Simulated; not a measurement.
# ScAu3: the cost of one run

Computed with an electronic-structure code (DFT PBE, scalar-relativistic, plane waves, PAW, unless a step's input says otherwise).

## (1) The system as given

It takes space group Fm-3m (No. 225, cubic). The conventional cell has a = 6.629 Å, b = 6.629 Å, c = 6.629 Å, α = 90.00°, β = 90.00°, γ = 90.00°. Sc (site symmetry m-3m) is surrounded by 8 Au at 2.87 Å. Au (site symmetry -43m) has 4 Sc at 2.87 Å and 4 Au at 2.87 Å as nearest neighbours. Around Au (site symmetry m-3m) lie 8 Au at 2.87 Å.

Structure file:

```
Sc Au
1.0
     0.00000    3.31449    3.31449
     3.31449    0.00000    3.31449
     3.31449    3.31449    0.00000
Sc Au
1 3
Direct
  0.00000 0.00000 0.00000
  0.25000 0.25000 0.25000
  0.75000 0.75000 0.75000
  0.50000 0.50000 0.50000
```

The structure comes from the Materials Project (structure only).

## (2) Ground state at the listed geometry

Contents of input.yaml:

```yaml
crystal:
  lattice:
    - [0.0, 3.31449036, 3.31449036]
    - [3.31449036, 0.0, 3.31449036]
    - [3.31449036, 3.31449036, 0.0]
  atoms:
    - { symbol: Sc, position: [0.0, 0.0, 0.0] }
    - { symbol: Au, position: [0.25, 0.25, 0.25] }
    - { symbol: Au, position: [0.75, 0.75, 0.75] }
    - { symbol: Au, position: [0.5, 0.5, 0.5] }
basis:
  ecutwfc: 420
  fft_grid_basis: typed
kpoints:
  mp_grid: { grid: [10, 10, 10] }
hamiltonian:
  xc: pbe
scf:
  occupations: { method: gaussian, width: 0.05 }
output:
  forces: true
  stress: true
  eigenvalues: true
  bader: true
  write_density: true
  volumetric_format: npy
  elf: true
```

Started as:

```sh
> dft run input.yaml --threads 1 --pin off --max-ram 2560MiB --backend cpu --events-out ev --progress --plain --runs-dir out
```

What time and memory should one allow on 1 thread of Arm Neoverse V1, shared host?

About 30 s, with a peak of 0.4 GiB.
